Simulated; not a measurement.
# DyGe3P: a trial structure relaxed, part 2 of 2

Aim: relax a trial structure of DyGe3P and see where it ends.

DFT PBE, scalar-relativistic, plane waves, PAW; 4f electrons in the core of a trivalent norm-conserving potential. Earlier steps stand in the parts before.

## (4) Another rough relaxation

The end of the coarse run is made exact in the group found at a tolerance of 0.06 Å and reduced to its primitive cell.

input.yaml

```yaml
crystal:
  lattice:
    - [3.7356001879, 0.0, 0.0]
    - [0.0, 3.7356001879, 0.0]
    - [0.0, 0.0, 7.6929370303]
  atoms:
    - { symbol: Dy, position: [0.0, 0.0, 0.0] }
    - { symbol: Ge, position: [0.5, 0.5, 0.8082043686] }
    - { symbol: Ge, position: [0.5, 0.5, 0.1917956314] }
    - { symbol: Ge, position: [0.0, 0.0, 0.5] }
    - { symbol: P, position: [0.5, 0.5, 0.5] }
basis:
  ecutwfc: 630
kpoints:
  mp_grid: { grid: [6, 6, 2] }
hamiltonian:
  xc: pbe
  pseudopotentials:
    kind: paw
    paw: { Dy: "pseudopotentials/pbe/nc/lanthanide_3plus/Dy.nc.paw" }
scf:
  occupations: { method: gaussian, width: 0.1 }
  lower_state_search: "off"
output:
  forces: true
  stress: true
  eigenvalues: true
relax:
  adjacent_minimum: "off"
  f_tol: 0.04
  max_steps: 70
  cell: { stress_tol: 0.4 }
```

The run is started by

```sh
dft run input.yaml --threads 1 --pin off --max-ram 2560MiB --backend cpu --events-out ev --progress --plain --runs-dir out
```

Output, shortened:

```text
[...]
relax step   5: F+E_penalty+E_count = -14822.02087233 eV  Δ(F+E_penalty+E_count) = -4.250e-4 eV  max|allowed force component| = 1.159e-2 eV/Å  Δτ_max = 0.0000 Å  P = -0.025 GPa  Ω = 106.381 Å³  stress off target by 6.73e-2 GPa  SCF on the basis re-selected at this cell (its energy is not [...]
SCF converged after 4 iterations
Free energy (F): -14822.020872 eV
[...]
E sigma→0 (E₀):  -14822.013338 eV
[...]
    - [-1.9240313019992905e-33, 2.8056760251939017e-33, 8.033173260576614]
  atoms:
    - { symbol: Dy, position: [-3.080235587128182e-33, -5.870951423749297e-34, 3.6079296510953664e-19] }
    - { symbol: Ge, position: [0.5, 0.5, 0.8014829275658761] }
    - { symbol: Ge, position: [0.5, 0.5, 0.19851707243412373] }
    - { symbol: Ge, position: [2.3754475244719993e-33, 1.5428164334199583e-33, 0.49999999999999994] }
    - { symbol: P, position: [0.5, 0.5, 0.49999999999999994] }
```

It took 14 s on 1 thread of AMD EPYC 9R45 (Zen 5), shared host; peak memory 0.51 GiB.

## (5) Relaxation on the finer mesh

The end of the coarse run is made exact in the group found at a tolerance of 0.06 Å and reduced to its primitive cell.

input.yaml

```yaml
crystal:
  lattice:
    - [3.6390464904, 0.0, 0.0]
    - [0.0, 3.6390464904, 0.0]
    - [0.0, 0.0, 8.0331732606]
  atoms:
    - { symbol: Dy, position: [0.0, 0.0, 0.0] }
    - { symbol: Ge, position: [0.5, 0.5, 0.8014829276] }
    - { symbol: Ge, position: [0.5, 0.5, 0.1985170724] }
    - { symbol: Ge, position: [0.0, 0.0, 0.5] }
    - { symbol: P, position: [0.5, 0.5, 0.5] }
basis:
  ecutwfc: 630
kpoints:
  mp_grid: { grid: [10, 10, 6] }
hamiltonian:
  xc: pbe
  pseudopotentials:
    kind: paw
    paw: { Dy: "pseudopotentials/pbe/nc/lanthanide_3plus/Dy.nc.paw" }
scf:
  occupations: { method: gaussian, width: 0.1 }
output:
  forces: true
  stress: true
  eigenvalues: true
relax:
  adjacent_minimum: "off"
  f_tol: 0.01
  max_steps: 80
  cell: { stress_tol: 0.05 }
```

The run is started by

```sh
dft run input.yaml --threads 1 --pin off --max-ram 2560MiB --backend cpu --events-out ev --progress --plain --runs-dir out
```

Output:

```text
Warning: RAYON_NUM_THREADS=1 ignored (pool sized by the plan → 1); use --threads N
Dy: read from a norm-conserving record beside PAW files; such a site has no one-centre terms, and under a hybrid no exact exchange with its core (scaled_semilocal), whatever hamiltonian.pseudopotentials.frozen_core_exchange says
[... 10 set-up lines as earlier in the session ...]
Crystal: 5 atoms, lattice volume = 106.381 Å³
Basis set: ecut = 630 eV, 3873 PW (Γ), exchange–correlation on 60×60×144 points (8 copies of the dense FFT grid, shifted against one another)
Bands: 35, of which v1, the nominal top of the filled ones, is band 29 counted from 1 (28 counted from 0)
[... 1 set-up line as earlier in the session ...]
Space group: P4/mmm (ITA 123), of the structure as read, at distance tolerance 4.7e-5 Å
k-points: 84 of 600
[... 6 set-up lines as earlier in the session ...]
Initial density: superposition of atomic densities (chi_scale 0.1, normalization cell, long waves kept (reshape's long-wave potential 0.31 eV rms))
[... 2 set-up lines as earlier in the session ...]
SCF iter   1: F=—  HF=-14828.650797 eV  |F-HF|=—  |Δ(HF+E_count)|=         —  Δρ=7.48e-2  dr2=6.45e1  ethr=3.10e-3  ⟨swp⟩=6.5  Hψ=13491  notcnv=0
preconditioner: auto → Kerker (q_TF=auto, 2.466 Å⁻¹)  [metal: Δε(μ)=0.014 eV  Ē_g=18.467 eV  σ=0.100 eV  W_gap=0.08  n_scr=30 (ndim 8)  ℏωp=26.9 eV  f_vac=0.000  D(μ)=3.32/eV (n_scr^D=26)]
SCF iter   2: F=—  HF=-14823.869689 eV  |F-HF|=—  |Δ(HF+E_count)|=    4.78e0  Δρ=3.68e-2  dr2=1.71e1  ethr=3.10e-3  ⟨swp⟩=4.4  Hψ=6656  notcnv=0  defer=80
SCF iter   3: F=—  HF=-14821.999539 eV  |F-HF|=—  |Δ(HF+E_count)|=    1.87e0  Δρ=1.10e-2  dr2=7.80e-1  ethr=3.10e-3  ⟨swp⟩=4.6  Hψ=6552  notcnv=0  defer=76
SCF iter   4: F=—  HF=-14821.910218 eV  |F-HF|=—  |Δ(HF+E_count)|=   8.93e-2  Δρ=4.96e-3  dr2=2.88e-2  ethr=1.35e-3  ⟨swp⟩=3.8  Hψ=6812  notcnv=0  defer=72
SCF iter   5: F=—  HF=-14821.901773 eV  |F-HF|=—  |Δ(HF+E_count)|=   8.45e-3  Δρ=2.33e-3  dr2=7.17e-3  ethr=4.97e-5  ⟨swp⟩=2.9  Hψ=6141  notcnv=0  defer=71
SCF iter   6: F=—  HF=-14821.901548 eV  |F-HF|=—  |Δ(HF+E_count)|=   2.24e-4  Δρ=6.67e-4  dr2=1.43e-3  ethr=1.24e-5  ⟨swp⟩=2.2  Hψ=5220  notcnv=0  defer=71
SCF iter   7: F=—  HF=-14821.901519 eV  |F-HF|=—  |Δ(HF+E_count)|=   2.95e-5  Δρ=2.42e-4  dr2=7.19e-5  ethr=2.47e-6  ⟨swp⟩=2.4  Hψ=5332  notcnv=0  defer=71
SCF iter   8: F=—  HF=-14821.901514 eV  |F-HF|=—  |Δ(HF+E_count)|=   5.02e-6  Δρ=9.67e-5  dr2=3.42e-5  ethr=1.24e-7  ⟨swp⟩=3.0  Hψ=6617  notcnv=0  defer=71
SCF iter   9: F=—  HF=-14821.901513 eV  |F-HF|=—  |Δ(HF+E_count)|=   6.85e-7  Δρ=5.02e-5  dr2=1.48e-5  ethr=5.90e-8  ⟨swp⟩=2.4  Hψ=5046  notcnv=0  defer=71
SCF iter  10: F=—  HF=-14821.901512 eV  |F-HF|=—  |Δ(HF+E_count)|=   1.05e-6  Δρ=1.65e-5  dr2=9.68e-7  ethr=2.55e-8  ⟨swp⟩=2.1  Hψ=3637  notcnv=0  defer=71
SCF iter  11: F=-14821.901512 eV  HF=-14821.901512 eV  |F-HF|=5.97e-8  |Δ(HF+E_count)|=   8.27e-8  Δρ=4.05e-6  dr2=6.72e-8  ethr=1.72e-10  ⟨swp⟩=12.9  Hψ=18948  notcnv=0
SCF 1 converged in 11 iterations: F = -14821.901512 eV  dr2 = 6.72e-8
relax step   1: F+E_penalty+E_count = -14821.90151196 eV  Δ(F+E_penalty+E_count) = +0.000e0 eV  max|allowed force component| = 1.016e-3 eV/Å  Δτ_max = 0.0000 Å  P = +0.200 GPa  Ω = 106.381 Å³  (11 SCF iters, dr2 threshold 1.00e-7 eV, accepted)
Crystal: 5 atoms, lattice volume = 106.386 Å³
Basis set: ecut = 630 eV, 3833 PW (Γ), exchange–correlation on 60×60×144 points (8 copies of the dense FFT grid, shifted against one another)
[... 2 set-up lines as earlier in the session ...]
iter 1 solved again at ethr=1.13e-5 eV; its pass at ethr=3.10e-3 eV (dr2=6.57e-3 eV) is discarded
SCF iter   1: F=—  HF=-14821.920999 eV  |F-HF|=—  |Δ(HF+E_count)|=         —  Δρ=1.74e-3  dr2=6.54e-3  ethr=1.13e-5  ⟨swp⟩=2.9  Hψ=16985  notcnv=0
preconditioner: auto → Kerker (q_TF=auto, 2.466 Å⁻¹)  [metal: Δε(μ)=0.012 eV  Ē_g=19.530 eV  σ=0.100 eV  W_gap=0.07  n_scr=30 (ndim 8)  ℏωp=26.9 eV  f_vac=0.000  D(μ)=3.63/eV (n_scr^D=30)]
SCF iter   2: F=—  HF=-14821.920705 eV  |F-HF|=—  |Δ(HF+E_count)|=   2.93e-4  Δρ=1.02e-3  dr2=1.67e-3  ethr=1.13e-5  ⟨swp⟩=1.4  Hψ=3071  notcnv=0
SCF iter   3: F=—  HF=-14821.920635 eV  |F-HF|=—  |Δ(HF+E_count)|=   6.99e-5  Δρ=2.23e-4  dr2=7.54e-5  ethr=2.88e-6  ⟨swp⟩=2.0  Hψ=4671  notcnv=0
SCF iter   4: F=—  HF=-14821.920643 eV  |F-HF|=—  |Δ(HF+E_count)|=   8.03e-6  Δρ=7.46e-5  dr2=1.08e-5  ethr=1.30e-7  ⟨swp⟩=2.6  Hψ=5625  notcnv=0
SCF iter   5: F=—  HF=-14821.920640 eV  |F-HF|=—  |Δ(HF+E_count)|=   3.90e-6  Δρ=3.06e-5  dr2=1.72e-6  ethr=1.87e-8  ⟨swp⟩=2.6  Hψ=5912  notcnv=0
SCF iter   6: F=-14821.920639 eV  HF=-14821.920639 eV  |F-HF|=3.95e-8  |Δ(HF+E_count)|=   4.96e-7  Δρ=8.89e-6  dr2=9.55e-8  ethr=8.62e-10  ⟨swp⟩=9.7  Hψ=14753  notcnv=0
SCF 2 converged in 6 iterations: F = -14821.920639 eV  dr2 = 9.55e-8
relax step   2: F+E_penalty+E_count = -14821.92063902 eV  Δ(F+E_penalty+E_count) = -1.913e-2 eV  max|allowed force component| = 3.586e-2 eV/Å  Δτ_max = 0.0337 Å  P = +0.400 GPa  Ω = 106.386 Å³  energy of the carried Pulay correction = -2.047e-5 eV  (6 SCF iters, dr2 threshold 5.00e-7 eV, accepted)
Crystal: 5 atoms, lattice volume = 108.723 Å³
Basis set: ecut = 630 eV, 3903 PW (Γ), exchange–correlation on 60×60×144 points (8 copies of the dense FFT grid, shifted against one another)
iter 1 solved again at ethr=1.22e-4 eV; its pass at ethr=3.10e-3 eV (dr2=7.08e-2 eV) is discarded
SCF iter   1: F=—  HF=-14821.941871 eV  |F-HF|=—  |Δ(HF+E_count)|=         —  Δρ=3.61e-3  dr2=7.14e-2  ethr=1.22e-4  ⟨swp⟩=2.0  Hψ=16796  notcnv=0
preconditioner: auto → Kerker (q_TF=auto, 2.457 Å⁻¹)  [metal: Δε(μ)=0.012 eV  Ē_g=19.538 eV  σ=0.100 eV  W_gap=0.07  n_scr=30 (ndim 8)  ℏωp=26.6 eV  f_vac=0.000  D(μ)=3.15/eV (n_scr^D=16)]
SCF iter   2: F=—  HF=-14821.936650 eV  |F-HF|=—  |Δ(HF+E_count)|=   5.22e-3  Δρ=2.11e-3  dr2=2.06e-2  ethr=1.22e-4  ⟨swp⟩=1.6  Hψ=3105  notcnv=0
SCF iter   3: F=—  HF=-14821.934695 eV  |F-HF|=—  |Δ(HF+E_count)|=   1.95e-3  Δρ=5.48e-4  dr2=3.47e-4  ethr=3.56e-5  ⟨swp⟩=2.1  Hψ=4631  notcnv=0
SCF iter   4: F=—  HF=-14821.934527 eV  |F-HF|=—  |Δ(HF+E_count)|=   1.69e-4  Δρ=2.70e-4  dr2=1.03e-4  ethr=5.99e-7  ⟨swp⟩=2.9  Hψ=6560  notcnv=0
SCF iter   5: F=—  HF=-14821.934532 eV  |F-HF|=—  |Δ(HF+E_count)|=   4.84e-6  Δρ=6.23e-5  dr2=7.71e-6  ethr=1.77e-7  ⟨swp⟩=2.1  Hψ=5362  notcnv=0
SCF iter   6: F=—  HF=-14821.934532 eV  |F-HF|=—  |Δ(HF+E_count)|=   6.19e-7  Δρ=2.04e-5  dr2=6.63e-7  ethr=1.33e-8  ⟨swp⟩=2.5  Hψ=5709  notcnv=0
SCF iter   7: F=-14821.934532 eV  HF=-14821.934533 eV  |F-HF|=3.10e-7  |Δ(HF+E_count)|=   1.25e-7  Δρ=1.07e-5  dr2=1.24e-7  ethr=8.62e-10  ⟨swp⟩=9.6  Hψ=14750  notcnv=0
the search or the solves at the SCF's close seem to have found levels that the self-consistency loop had missed (the run counts 2). By its estimate they hold under 1e-12 electrons; where the run keeps them, the occupations were computed again with them
SCF 3 converged in 7 iterations: F = -14821.934532 eV  dr2 = 1.24e-7
relax step   3: F+E_penalty+E_count = -14821.93453221 eV  Δ(F+E_penalty+E_count) = -1.389e-2 eV  max|allowed force component| = 1.632e-1 eV/Å  Δτ_max = 0.0328 Å  P = -0.734 GPa  Ω = 108.723 Å³  energy of the carried Pulay correction = -5.391e-4 eV  (7 SCF iters, dr2 threshold 5.00e-7 eV, accepted)
[... 13 lines left out ...]
relax step   4: F+E_penalty+E_count = -14821.94633165 eV  Δ(F+E_penalty+E_count) = -1.180e-2 eV  max|allowed force component| = 1.870e-2 eV/Å  Δτ_max = 0.0658 Å  P = -0.284 GPa  Ω = 108.399 Å³  energy of the carried Pulay correction = -4.934e-4 eV  (7 SCF iters, dr2 threshold 5.00e-7 eV, accepted)
[... 11 lines left out ...]
relax step   5: F+E_penalty+E_count = -14821.94101430 eV  Δ(F+E_penalty+E_count) = +5.317e-3 eV  max|allowed force component| = 4.768e-2 eV/Å  Δτ_max = 0.0229 Å  P = +0.486 GPa  Ω = 107.561 Å³  energy of the carried Pulay correction = -3.380e-4 eV  (6 SCF iters, dr2 threshold 5.00e-7 eV, rejected (line search))
[... 14 lines left out ...]
relax step   6: F+E_penalty+E_count = -14821.94672475 eV  Δ(F+E_penalty+E_count) = -3.931e-4 eV  max|allowed force component| = 3.745e-2 eV/Å  Δτ_max = 0.0073 Å  P = +0.210 GPa  Ω = 107.621 Å³  energy of the carried Pulay correction = -3.347e-4 eV  (10 SCF iters, accepted)
[... 11 lines left out ...]
relax step   7: F+E_penalty+E_count = -14821.94730634 eV  Δ(F+E_penalty+E_count) = -5.816e-4 eV  max|allowed force component| = 2.296e-3 eV/Å  Δτ_max = 0.0115 Å  P = -0.037 GPa  Ω = 108.103 Å³  energy of the carried Pulay correction = -4.382e-4 eV  (6 SCF iters, dr2 threshold 1.22e-7 eV, accepted)
Basis set: ecut = 630 eV, 3887 PW (Γ), exchange–correlation on 64×64×128 points (8 copies of the dense FFT grid, shifted against one another)
[... 1 set-up line as earlier in the session ...]
iter 1 solved again at ethr=1.13e-7 eV; its pass at ethr=3.10e-3 eV (dr2=6.56e-5 eV) is discarded
SCF iter   1: F=—  HF=-14821.949095 eV  |F-HF|=—  |Δ(HF+E_count)|=         —  Δρ=2.32e-4  dr2=2.63e-6  ethr=1.13e-7  ⟨swp⟩=5.9  Hψ=23275  notcnv=0
preconditioner: auto → Kerker (q_TF=auto, 2.459 Å⁻¹)  [metal: Δε(μ)=0.007 eV  Ē_g=19.554 eV  σ=0.100 eV  W_gap=0.04  n_scr=28 (ndim 8)  ℏωp=26.7 eV  f_vac=0.000  D(μ)=3.33/eV (n_scr^D=28)]
SCF iter   2: F=—  HF=-14821.949413 eV  |F-HF|=—  |Δ(HF+E_count)|=   3.17e-4  Δρ=1.20e-4  dr2=7.29e-7  ethr=4.54e-9  ⟨swp⟩=2.4  Hψ=5069  notcnv=0
SCF iter   3: F=—  HF=-14821.949485 eV  |F-HF|=—  |Δ(HF+E_count)|=   7.19e-5  Δρ=2.55e-6  dr2=4.17e-9  ethr=1.26e-9  ⟨swp⟩=2.1  Hψ=5596  notcnv=0
SCF iter   4: F=—  HF=-14821.949485 eV  |F-HF|=—  |Δ(HF+E_count)|=   6.16e-9  Δρ=1.55e-6  dr2=2.18e-9  ethr=7.18e-12  ⟨swp⟩=3.0  Hψ=7289  notcnv=0
SCF iter   5: F=—  HF=-14821.949485 eV  |F-HF|=—  |Δ(HF+E_count)|=   9.92e-9  Δρ=4.60e-7  dr2=3.77e-10  ethr=3.75e-12  ⟨swp⟩=1.9  Hψ=3591  notcnv=0
SCF iter   6: F=-14821.949485 eV  HF=-14821.949485 eV  |F-HF|=1.82e-11  |Δ(HF+E_count)|=  1.20e-10  Δρ=1.86e-7  dr2=3.68e-11  ethr=1.00e-12  ⟨swp⟩=7.3  Hψ=15814  notcnv=0
SCF 8 converged in 6 iterations: F = -14821.949485 eV  dr2 = 3.68e-11
relax step   8: F+E_penalty+E_count = -14821.94948452 eV  Δ(F+E_penalty+E_count) = -2.178e-3 eV  max|allowed force component| = 2.183e-3 eV/Å  Δτ_max = 0.0000 Å  P = -0.004 GPa  Ω = 108.103 Å³  stress off target by 2.76e-2 GPa  SCF on the basis re-selected at this cell (its energy is not comparable with the rows above)  (6 SCF iters)
basis re-selected at this cell: Δ(F+E_penalty+E_count) = -2.178e-3 eV, ΔP = +0.033 GPa vs the last step (what re-selecting the basis moved, of the pressure what is left beyond the Pulay correction that the steps carried, after the strain that the cell walked since its last selection, with what the two solves' SCF thresholds leave and, on support functions, any second-order correction that the steps lacked; it is no measure of the basis error at this ecutwfc). The dense FFT grid was sized anew with the basis: this SCF ran on 32×32×64 points, the steps before it on 30×30×72, so part of this shift can come from that change (see relax.cell in the input reference). This SCF's stress stands 2.76e-2 GPa from its target on what of the cell is left free (relax.cell.stress_tol is 5.00e-2 GPa) and its largest allowed force component is 2.18e-3 eV/Å (relax.f_tol is 1.00e-2 eV/Å): within both
SCF converged after 6 iterations
Free energy (F): -14821.949485 eV
Harris-Foulkes:  -14821.949485 eV  (|F-HF|=1.82e-11)
Internal energy: -14821.932852 eV  (E = F + TS)
E sigma→0 (E₀):  -14821.941168 eV
Entropy (-TS):   -0.016633 eV (-3.327 meV/atom)
Fermi energy:    9.690183 eV
--- Per-component energies (eV) ---
  E_band       = -496.716450
  E_kinetic    = 689.135358
  E_local      = -7705.969410  (includes V_loc(G=0)·N_el)
  E_nonlocal   = 1306.101960
  E_hartree    = 3301.014979
  E_xc         = -585.700747
  E_vxc        = -454.926702  (∫ρ·V_xc dr)
  E_paw        = -6621.650096  (= ΣΔE_a)
  E_vpaw       = -933.088153  (= ΣTr[D̂ρ^β])
  E_aug_tail   = 0.000189  (compensation charges beyond the density's cutoff)
  E_ewald      = -5204.865085
  E_smearing   = -0.016633  (= −TS)
  E_closure    = -0.000000  (closes the sum)
  Σ components = -14821.949485   (vs F -14821.949485, Δ=0.00e0)
--- Forces (eV/Å), atoms counted from 1 ---
  atom   1  Dy    -0.00000000    -0.00000000     0.00000000
  atom   2  Ge     0.00000000     0.00000000    -0.00218292
  atom   3  Ge     0.00000000     0.00000000     0.00218292
  atom   4  Ge     0.00000000     0.00000000     0.00000000
  atom   5  P      0.00000000     0.00000000     0.00000000
  max |Σ_I F_I| component: 1.18e-30 eV/Å
--- Stress (GPa, compression-positive) ---
        0.008186       0.000000       0.000000
        0.000000       0.008186       0.000000
        0.000000       0.000000      -0.027550
  P = ⅓ Tr σ = -0.0037 GPa (-0.037 kbar)
--- Band table (eV; the first three rows and the last of 84) ---
  k-point 0: bands = ["-37.4496", "-14.9602", "-14.9431", "-14.9431", "-14.9390", "-14.9370", "-14.6374", "-14.5723", "-14.5723", "-14.5419", "-14.5199", "-14.5199", "-14.4972", "-14.4917", "-14.4908", "-14.4851", "-13.3822", "-13.1368", "-13.1368", "-3.1826", "0.3681", "1.0756", "4.7350", "6.9606", "6.9606", "8.0190", "8.4213", "9.6767", "10.2864", "10.2864", "10.9048", "11.3207", "11.3207", "13.4094", "13.5128"]
  k-point 1: bands = ["-37.4496", "-14.9603", "-14.9431", "-14.9431", "-14.9390", "-14.9370", "-14.6368", "-14.5722", "-14.5722", "-14.5425", "-14.5200", "-14.5200", "-14.4972", "-14.4917", "-14.4908", "-14.4851", "-13.3822", "-13.1368", "-13.1368", "-3.1599", "-0.0252", "1.6348", "4.7333", "6.7501", "6.9571", "6.9571", "9.6818", "9.7511", "10.3395", "10.3395", "10.7557", "11.2484", "11.2484", "13.4100", "13.4380"]
  k-point 2: bands = ["-37.4496", "-14.9604", "-14.9431", "-14.9431", "-14.9390", "-14.9370", "-14.6355", "-14.5721", "-14.5721", "-14.5437", "-14.5201", "-14.5201", "-14.4973", "-14.4917", "-14.4908", "-14.4851", "-13.3822", "-13.1368", "-13.1368", "-3.1115", "-0.4360", "2.5302", "4.6591", "5.5411", "6.9503", "6.9503", "9.6921", "10.2362", "10.4789", "10.4789", "11.0723", "11.0723", "11.5541", "13.3056", "13.4111"]
  k-point 83: bands = ["-37.4336", "-14.9527", "-14.9513", "-14.9456", "-14.9456", "-14.9225", "-14.6307", "-14.5886", "-14.5886", "-14.5301", "-14.5231", "-14.5223", "-14.5223", "-14.5011", "-14.4756", "-14.4715", "-13.3091", "-13.3091", "-13.3050", "-1.0038", "0.7027", "2.4027", "4.2950", "4.2950", "5.0023", "5.4691", "7.6715", "7.6715", "8.3218", "8.3218", "9.0457", "14.1264", "14.1264", "14.4384", "14.9040"]
--- Relaxed structure (7 steps of the walk, 6 accepted, 1 SCFs on fresh bases) ---
  F+E_penalty+E_count = -14821.94948452 eV   max|allowed force component| = 2.183e-3 eV/Å   (the final SCF, on the basis selected at the relaxed cell)
  cell:  # Å, volume = 108.1034 Å³
    - [3.796007465810416, 2.218699921479361e-33, 0.0]
    - [2.218699921479361e-33, 3.796007465810416, 0.0]
    - [0.0, 0.0, 7.502143859300444]
  atoms:
    - { symbol: Dy, position: [-3.244490931869736e-34, -7.018635601948359e-36, 0.0] }
    - { symbol: Ge, position: [0.5, 0.5, 0.8184815394339553] }
    - { symbol: Ge, position: [0.5, 0.5, 0.18151846056604456] }
    - { symbol: Ge, position: [1.2529349905498738e-33, 9.727890964644475e-35, 0.5] }
    - { symbol: P, position: [0.5, 0.5, 0.5] }
```

Run time: 88 s. Hardware: 1 thread of AMD EPYC 9R45 (Zen 5), shared host; peak memory 0.74 GiB.

Step by step:

```csv
step,energy from step 1 (eV/cell),largest force component (eV/Å),pressure (GPa),volume (Å³)
1,0.0000,0.0010,0.20,106.38
2,-0.0191,0.0359,0.40,106.39
3,-0.0330,0.1632,-0.73,108.72
4,-0.0448,0.0187,-0.28,108.40
5,-0.0395,0.0477,0.49,107.56
6,-0.0452,0.0374,0.21,107.62
7,-0.0458,0.0023,-0.04,108.10
8,-0.0480,0.0022,0.00,108.10
```

Step 1 is the start. Step 8 repeats the geometry before it on a plane-wave basis chosen anew for that cell, so its energy need not be comparable with the rows above. Step 5 was tried and not accepted.

|  | before | after | change |
| --- | --- | --- | --- |
| a (Å) | 3.639 | 3.796 | +4.3 % |
| b (Å) | 3.639 | 3.796 | +4.3 % |
| c (Å) | 8.033 | 7.502 | -6.6 % |
| volume (Å³/atom) | 21.28 | 21.62 | +1.6 % |
| shortest distance (Å) | 2.422 | 2.389 | -1.3 % |
| space group (0.01 Å) | P4/mmm | P4/mmm | same |

The run keeps the 16 symmetry operations of the start, so it could not have lowered the symmetry.

## (6) Outcome

The summary covers parts 1 to 2. Changes of volume or cell count from the first structure of part 1.

| quantity | value |
| --- | --- |
| symmetry at the end (tolerance 0.05 Å) | space group P4/mmm (No. 123) |
| conventional cell | a = 3.796 Å, b = 3.796 Å, c = 7.502 Å, α = 90.00°, β = 90.00°, γ = 90.00° |
| volume | 21.62 Å³/atom |
| energy over the elements, black P | -0.04 eV/atom |
| gap on the mesh | none (metal) |

What this shows: The space group P4/mmm (No. 123) is kept, and the volume per atom shrinks by 14.9 % from the first guess. The formation energy of this structure is too near zero to say whether it is bound against the elements. No finished test with a distortion of lower symmetry is shown, so the end may be a saddle point. The runs treat Dy without spin-orbit coupling. The lanthanide's 4f electrons sit in the core of its potential, so it is trivalent by construction and shows no f bands or moments.
